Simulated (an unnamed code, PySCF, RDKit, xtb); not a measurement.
# Isomers of C3H7FMgO, a sample narrowed down, part 2 of 2

Which of a sample of isomers of C3H7FMgO is the most stable in the gas at 298.15 K, and what are its properties? The sample is small against all isomers, and the most stable one of this formula need not be in it. One structure proposed beforehand is put among the starts (marked given), to see whether the search confirms or beats it.

xtb, the unnamed code and PySCF; isolated molecules.

## 12. The ranking

Energies in kcal/mol from c754; G adds the thermal terms to the CCSD(T)/def2-SVP + MP2/def2-TZVPP - MP2/def2-SVP energy.

```
label                        SMILES     spin  PBE0-D4/def2-SVP  HF/def2-SVP  MP2/def2-SVP  CCSD(T)/def2-SVP + MP2/def2-TZVPP - MP2/def2-SVP     G  share at equilibrium     T1
 c754               CC(C)[O][Mg][F]  singlet               0.0          0.0           0.0                                               0.0   0.0               100.0 %  0.012
 c222  [CH3][C]([CH3])[O][Mg][FH] ‡  triplet              69.0         72.7          80.0                                              79.6  77.7               < 0.1 %  0.014
```

‡ marks the bonded skeleton alone, with all bonds drawn single: no Lewis structure was assigned that passes a check against the bond lengths.

Lowest found: c754, `CC(C)[O][Mg][F]`, a singlet. Bond lengths: C1–C2 1.523 Å, C2–C3 1.523 Å, F4–Mg5 1.759 Å, C2–O6 1.383 Å, Mg5–O6 1.764 Å, C1–H7 1.101 Å, C1–H8 1.103 Å, C1–H9 1.101 Å, C2–H10 1.111 Å, C3–H11 1.103 Å, C3–H12 1.101 Å, C3–H13 1.101 Å. Some angles: C1–C2–C3 111.6°, C1–C2–O6 110.6°, C3–C2–O6 110.6°, F4–Mg5–O6 179.2°, C2–O6–Mg5 174.2°, C1–C2–H10 107.5°, C3–C2–H10 107.5°, O6–C2–H10 108.9°, C2–C1–H7 111.7°, C2–C1–H8 110.2°.

```xyz
13

C    -0.5734   -0.1728    1.3573
C     0.5151    0.2880    0.3963
C     1.1839   -0.8909   -0.2990
F    -1.5025    3.1873   -3.0040
Mg   -0.7587    2.1728   -1.7739
O     0.0014    1.1748   -0.5331
H    -0.1718   -0.8392    2.1369
H    -1.3592   -0.7186    0.8090
H    -1.0389    0.6933    1.8521
H     1.2930    0.8069    0.9966
H     0.4426   -1.4546   -0.8896
H     1.6444   -1.5819    0.4246
H     1.9697   -0.5362   -0.9833
```

## 13. Density, orbitals and dipole (PBE0/def2-SVPD)

Input file input.yaml:

```yaml
crystal:
  periodic: [false, false, false]
  atoms:
    - {symbol: C, position_ang: [-0.573412, -0.172770, 1.357347]}
    - {symbol: C, position_ang: [0.515057, 0.287978, 0.396287]}
    - {symbol: C, position_ang: [1.183870, -0.890936, -0.298978]}
    - {symbol: F, position_ang: [-1.502524, 3.187326, -3.003989]}
    - {symbol: Mg, position_ang: [-0.758678, 2.172812, -1.773858]}
    - {symbol: O, position_ang: [0.001424, 1.174823, -0.533058]}
    - {symbol: H, position_ang: [-0.171849, -0.839175, 2.136877]}
    - {symbol: H, position_ang: [-1.359170, -0.718648, 0.808977]}
    - {symbol: H, position_ang: [-1.038883, 0.693287, 1.852122]}
    - {symbol: H, position_ang: [1.292980, 0.806932, 0.996603]}
    - {symbol: H, position_ang: [0.442587, -1.454646, -0.889612]}
    - {symbol: H, position_ang: [1.644361, -1.581890, 0.424569]}
    - {symbol: H, position_ang: [1.969680, -0.536247, -0.983255]}
basis:
  gaussian: {orbitals: def2-SVPD}
hamiltonian: {xc: {name: PBE0}}
output: {forces: true, orbitals: {seedname: orbitals}}
```

The run is started by

```console
$ dft run input.yaml --threads 2 --pin off --max-ram 5220MiB --events-out events.jsonl --progress --plain --runs-dir runs
```

Standard output, cut to the lines that bear on the results:

```text
Warning: RAYON_NUM_THREADS=2 ignored (pool sized by the plan → 2); use --threads N
Functional definition: PBE0
  name "PBE0"
[...]
1533 factors; their error is unknown
[...]
mean field -13417.67559620 eV, -493.0904833330 hartree, gradient 6.2e-5 eV, S^2 0.000000; 0 other end points of the search recorded, 0 dependent functions left out
[...]
reference -13417.67564209 eV, -493.0904850196 hartree; 27, 27 occupied and 156, 156 virtual orbitals, 1533 factors
[...]
Atom 8 at    -1.038883     0.693287     1.852122 Å, force     0.031147    -0.039151    -0.021408 eV/Å
Atom 9 at     1.292980     0.806932     0.996603 Å, force    -0.038799    -0.020156    -0.032120 eV/Å
Atom 10 at     0.442587    -1.454646    -0.889612 Å, force     0.030015     0.025962     0.035794 eV/Å
Atom 11 at     1.644361    -1.581890     0.424569 Å, force    -0.026045     0.038410    -0.017822 eV/Å
Atom 12 at     1.969680    -0.536247    -0.983255 Å, force    -0.034429    -0.012313     0.040385 eV/Å
Dipole moment:     0.150454    -0.203300     0.247562 e Å
```

It took 9.6 s on 2 threads of AMD EPYC 7R43 (Zen 3), shared host; peak memory 0.5 GiB.

## 14. Electronic excitations (TD-PBE0/def2-SVPD)

An in-house driver calls PySCF's response routines at TD-PBE0/def2-SVPD; it has no typed input.

Standard output:

```text
coarse grid: 11400 points
cycle   1  E = -492.8158356651  dE =  3.065e-01  |g| = 1.029e+00  |ddm| = 4.758e+00
cycle   2  E = -492.1664138086  dE =  6.494e-01  |g| = 2.079e+00  |ddm| = 2.900e+00
cycle   3  E = -493.0227058651  dE = -8.563e-01  |g| = 1.705e-01  |ddm| = 1.981e+00
cycle   4  E = -493.0272233062  dE = -4.517e-03  |g| = 1.002e-01  |ddm| = 3.094e-01
cycle   5  E = -493.0290973410  dE = -1.874e-03  |g| = 2.714e-02  |ddm| = 1.079e-01
cycle   6  E = -493.0292273681  dE = -1.300e-04  |g| = 3.647e-03  |ddm| = 2.697e-02
cycle   7  E = -493.0292302269  dE = -2.859e-06  |g| = 5.190e-04  |ddm| = 7.502e-03
final grid: 105576 points
cycle   8  E = -493.0905042595  dE = -2.197e-05  |g| = 9.009e-03  |ddm| = 7.495e-02
cycle   9  E = -493.0904851066  dE =  1.915e-05  |g| = 1.343e-02  |ddm| = 2.094e-02
cycle  10  E = -493.0905210821  dE = -3.598e-05  |g| = 1.543e-03  |ddm| = 1.222e-02
cycle  11  E = -493.0905216119  dE = -5.297e-07  |g| = 1.637e-04  |ddm| = 1.700e-03
cycle  12  E = -493.0905216180  dE = -6.134e-09  |g| = 4.717e-05  |ddm| = 3.477e-04
cycle  13  E = -493.0905216185  dE = -4.832e-10  |g| = 1.645e-05  |ddm| = 8.865e-05
converged SCF energy = -493.0905216185

Static polarisability (au): isotropic 60.821, principal 54.344 60.036 68.082

Singlet excitations
state   eV       nm        f      main configurations
  1   4.7497    261.0   0.02220   H->L 0.99
  2   4.8186    257.3   0.02715   H-1->L 0.99
  3   6.3802    194.3   0.01319   H->L+1 0.68, H-1->L+2 0.29
  4   6.3874    194.1   0.00004   H->L+2 0.92
  5   6.4098    193.4   0.00048   H-1->L+1 0.92
  6   6.7662    183.2   0.10211   H-1->L+2 0.65, H->L+1 0.27
  7   7.0840    175.0   0.00336   H->L+3 0.90
  8   7.1302    173.9   0.01978   H-1->L+3 0.95

Triplet excitations (Tamm-Dancoff, eV): 4.5437 4.6088 6.0932
```

The roots found:

```
excited state  energy (eV)  strength
            1        4.750    0.0222
            2        4.819    0.0272
            3        6.380    0.0132
            4        6.387    0.0000
            5        6.410    0.0005
            6        6.766    0.1021
            7        7.084    0.0034
            8        7.130    0.0198
```

## 15. NMR shieldings (GIAO PBE0/pcSseg-1)

An in-house driver calls PySCF's response routines at GIAO PBE0/pcSseg-1; it has no typed input.

Standard output:

```text
coarse grid: 11400 points
cycle   1  E = -493.0290920081  dE =  3.727e-01  |g| = 1.104e+00  |ddm| = 3.154e+00
cycle   2  E = -492.5623932468  dE =  4.667e-01  |g| = 1.936e+00  |ddm| = 2.298e+00
cycle   3  E = -493.2471374271  dE = -6.847e-01  |g| = 1.644e-01  |ddm| = 1.711e+00
cycle   4  E = -493.2512897342  dE = -4.152e-03  |g| = 8.835e-02  |ddm| = 1.722e-01
cycle   5  E = -493.2526219160  dE = -1.332e-03  |g| = 1.993e-02  |ddm| = 6.645e-02
cycle   6  E = -493.2526855397  dE = -6.362e-05  |g| = 3.931e-03  |ddm| = 1.330e-02
cycle   7  E = -493.2526886371  dE = -3.097e-06  |g| = 4.550e-04  |ddm| = 2.702e-03
final grid: 105576 points
cycle   8  E = -493.3043446621  dE = -2.308e-05  |g| = 9.601e-03  |ddm| = 1.799e-02
cycle   9  E = -493.3043265299  dE =  1.813e-05  |g| = 1.378e-02  |ddm| = 1.545e-02
cycle  10  E = -493.3043625334  dE = -3.600e-05  |g| = 1.453e-03  |ddm| = 9.654e-03
cycle  11  E = -493.3043629383  dE = -4.049e-07  |g| = 2.200e-04  |ddm| = 1.263e-03
cycle  12  E = -493.3043629486  dE = -1.029e-08  |g| = 4.681e-05  |ddm| = 2.111e-04
cycle  13  E = -493.3043629490  dE = -3.820e-10  |g| = 1.816e-05  |ddm| = 4.685e-05
converged SCF energy = -493.3043629490

GIAO shielding tensors (ppm)
atom      isotropic    diamagn.    paramagn.     s11        s22        s33       span
  0 C      153.773     247.588     -93.815    134.485    142.770    184.064     49.579
  1 C      118.411     236.885    -118.474     95.414    103.267    156.551     61.137
  2 C      153.770     247.565     -93.795    134.477    142.769    184.064     49.587
  3 F      446.250     473.214     -26.964    426.491    426.824    485.435     58.945
  4 Mg     545.353     708.368    -163.015    463.752    464.131    708.175    244.423
  5 O      319.293     404.948     -85.656    301.842    323.759    332.276     30.434
  6 H       30.223      29.411       0.812     26.214     27.961     36.493     10.280
  7 H       30.450      30.195       0.254     28.372     28.839     34.137      5.765
  8 H       29.925      29.392       0.533     26.623     27.779     35.374      8.751
  9 H       27.035      29.044      -2.009     23.378     25.993     31.735      8.358
 10 H       30.450      30.171       0.279     28.374     28.840     34.137      5.764
 11 H       30.222      29.380       0.842     26.213     27.961     36.493     10.280
 12 H       29.925      29.351       0.575     26.624     27.779     35.374      8.750
```

Isotropic shieldings, averaged over atoms that the bond graph makes equivalent (absolute, not shifts):

```
                    atoms  shielding (ppm)
                   C1, C3            153.8
                       C2            118.4
                       F4            446.2
                      Mg5            545.4
                       O6            319.3
H7, H8, H9, H11, H12, H13            30.20
                      H10            27.04
```

## 16. The cation at the same geometry (PBE0/def2-SVPD)

input.yaml, as its differences from that of step 13:

```diff
@@ -17,4 +17,9 @@
 basis:
-  gaussian: {orbitals: def2-SVPD}
-hamiltonian: {xc: {name: PBE0}}
-output: {forces: true, orbitals: {seedname: orbitals}}
+  gaussian:
+    orbitals: def2-SVPD
+total_charge: 1
+magnetization:
+  spin_polarized: true
+  initial_magnetization: 1
+hamiltonian:
+  xc: pbe0
```

The run is started by

```console
$ dft run input.yaml --threads 2 --pin off --max-ram 5220MiB --events-out events.jsonl --progress --plain --runs-dir runs
```

Standard output, cut to the lines that bear on the results:

```text
Warning: RAYON_NUM_THREADS=2 ignored (pool sized by the plan → 2); use --threads N
[... 2 set-up lines as earlier in the session ...]
[...]
1533 factors; their error is unknown
[...]
mean field -13408.17332482 eV, -492.7412813008 hartree, gradient 8.6e-6 eV, S^2 0.755076; 2 other end points of the search recorded, 0 dependent functions left out
reference -13408.17336629 eV, -492.7412828247 hartree; 27, 26 occupied and 156, 157 virtual orbitals, 1533 factors
Total energy: -13408.17336629 eV, -492.7412828247 hartree
```

It took 38 s on 2 threads of AMD EPYC 7R43 (Zen 3), shared host; peak memory 0.89 GiB.

Difference from the parent: 9.50 eV.

## 17. The anion at the same geometry (PBE0/def2-SVPD)

input.yaml, as its differences from that of step 16:

```diff
@@ -17,9 +17,6 @@
 basis:
-  gaussian:
-    orbitals: def2-SVPD
-total_charge: 1
-magnetization:
-  spin_polarized: true
-  initial_magnetization: 1
-hamiltonian:
-  xc: pbe0
+  gaussian: {orbitals: def2-SVPD}
+total_charge: -1
+magnetization: {spin_polarized: true, initial_magnetization: 1}
+hamiltonian: {xc: {name: PBE0}}
+scf: {lower_state_search: off}
```

The run is started by

```console
$ dft run input.yaml --threads 2 --pin off --max-ram 5220MiB --events-out events.jsonl --progress --plain --runs-dir runs
```

Standard output, cut to the lines that bear on the results:

```text
Warning: RAYON_NUM_THREADS=2 ignored (pool sized by the plan → 2); use --threads N
[... 2 set-up lines as earlier in the session ...]
[...]
1533 factors; their error is unknown
[...]
mean field -13417.77206318 eV, -493.0940284294 hartree, gradient 4.5e-6 eV, S^2 0.751115; 0 other end points of the search recorded, 0 dependent functions left out
reference -13417.77210785 eV, -493.0940300709 hartree; 28, 27 occupied and 155, 156 virtual orbitals, 1533 factors
Total energy: -13417.77210785 eV, -493.0940300709 hartree
Checks for a lower state left out: stability, starts, cluster_reference, orbital_swaps, neighbouring_geometries, increment
```

Wall time 9.9 s (2 threads of AMD EPYC 7R43 (Zen 3), shared host); peak memory 0.55 GiB.

Parent less the species with the added electron: 0.10 eV.

## 18. The triplet at the same geometry (PBE0/def2-SVPD)

Input file input.yaml:

```yaml
crystal:
  periodic: [false, false, false]
  atoms:
    - symbol: C
      position_ang: [-0.573412, -0.172770, 1.357347]
    - symbol: C
      position_ang: [0.515057, 0.287978, 0.396287]
    - symbol: C
      position_ang: [1.183870, -0.890936, -0.298978]
    - symbol: F
      position_ang: [-1.502524, 3.187326, -3.003989]
    - symbol: Mg
      position_ang: [-0.758678, 2.172812, -1.773858]
    - symbol: O
      position_ang: [0.001424, 1.174823, -0.533058]
    - symbol: H
      position_ang: [-0.171849, -0.839175, 2.136877]
    - symbol: H
      position_ang: [-1.359170, -0.718648, 0.808977]
    - symbol: H
      position_ang: [-1.038883, 0.693287, 1.852122]
    - symbol: H
      position_ang: [1.292980, 0.806932, 0.996603]
    - symbol: H
      position_ang: [0.442587, -1.454646, -0.889612]
    - symbol: H
      position_ang: [1.644361, -1.581890, 0.424569]
    - symbol: H
      position_ang: [1.969680, -0.536247, -0.983255]
basis:
  gaussian: {orbitals: def2-SVPD}
magnetization: {spin_polarized: true, initial_magnetization: 2}
hamiltonian: {xc: {name: PBE0}}
```

The run is started by

```console
$ dft run input.yaml --threads 2 --pin off --max-ram 5220MiB --events-out events.jsonl --progress --plain --runs-dir runs
```

Standard output, cut to the lines that bear on the results:

```text
Warning: RAYON_NUM_THREADS=2 ignored (pool sized by the plan → 2); use --threads N
[... 2 set-up lines as earlier in the session ...]
[...]
1533 factors; their error is unknown
[...]
mean field -13412.86482150 eV, -492.9136906239 hartree, gradient 9.6e-6 eV, S^2 2.004768; 8 other end points of the search recorded, 0 dependent functions left out
reference -13412.86487290 eV, -492.9136925127 hartree; 28, 26 occupied and 155, 157 virtual orbitals, 1533 factors
Total energy: -13412.86487290 eV, -492.9136925127 hartree
```

Run time: 52 s. Hardware: 2 threads of AMD EPYC 7R43 (Zen 3), shared host; peak memory 0.9 GiB.

It lies 4.81 eV above the singlet.

## 19. Summary of results

What follows sums up all 2 parts.

```
                                           quantity                                                                  value
                             lowest structure found                                               CC(C)[O][Mg][F], singlet
                                      next finalist       [CH3][C]([CH3])[O][Mg][FH] ‡, triplet, 77.7 kcal/mol higher in G
          share at equilibrium, among the finalists                                                                100.0 %
                                             funnel  8 starts, 4 minima at GFN2-xTB, 5 screening runs, 3 relaxed, 2 ranked
                     dipole moment (PBE0/def2-SVPD)                                                                 1.70 D
                       HOMO energy (PBE0/def2-SVPD)                                                               -7.35 eV
                       LUMO energy (PBE0/def2-SVPD)                                                               -1.33 eV
                     HOMO–LUMO gap (PBE0/def2-SVPD)                                                                6.02 eV
              lowest excitation (TD-PBE0/def2-SVPD)                                                    4.75 eV (f = 0.022)
       strongest of the states computed, same level                                                    6.77 eV (f = 0.102)
lowest triplet excitation, same level, Tamm-Dancoff                                                                4.54 eV
                         vertical ionisation energy                                                                9.50 eV
                         vertical electron affinity                                                                0.10 eV
                      vertical triplet less singlet                                                               +4.81 eV
```

`CC(C)[O][Mg][F]` comes out lowest. Among the finalists first place is clear (77.7 kcal/mol); structures outside the list aren't covered. PBE0-D4/def2-SVP, HF/def2-SVP and MP2/def2-SVP already put its bonding pattern lowest among the structures in one piece. The structure proposed beforehand is the winner. The search is not exhaustive (a finite list of starts, one conformer a finalist), so a lower isomer can't be ruled out. Only 1 drawn pattern was tried, so whole families of isomers are missing, and the result ranks this sample alone. Bonds to the alkali or alkaline-earth atom are largely ionic, and its place along soft bends is ill-defined. The lowest isomer need not be the one that is made and kept in a bottle, which depends on barriers.

‡ marks the bonded skeleton alone, with all bonds drawn single: no Lewis structure was assigned that passes a check against the bond lengths.
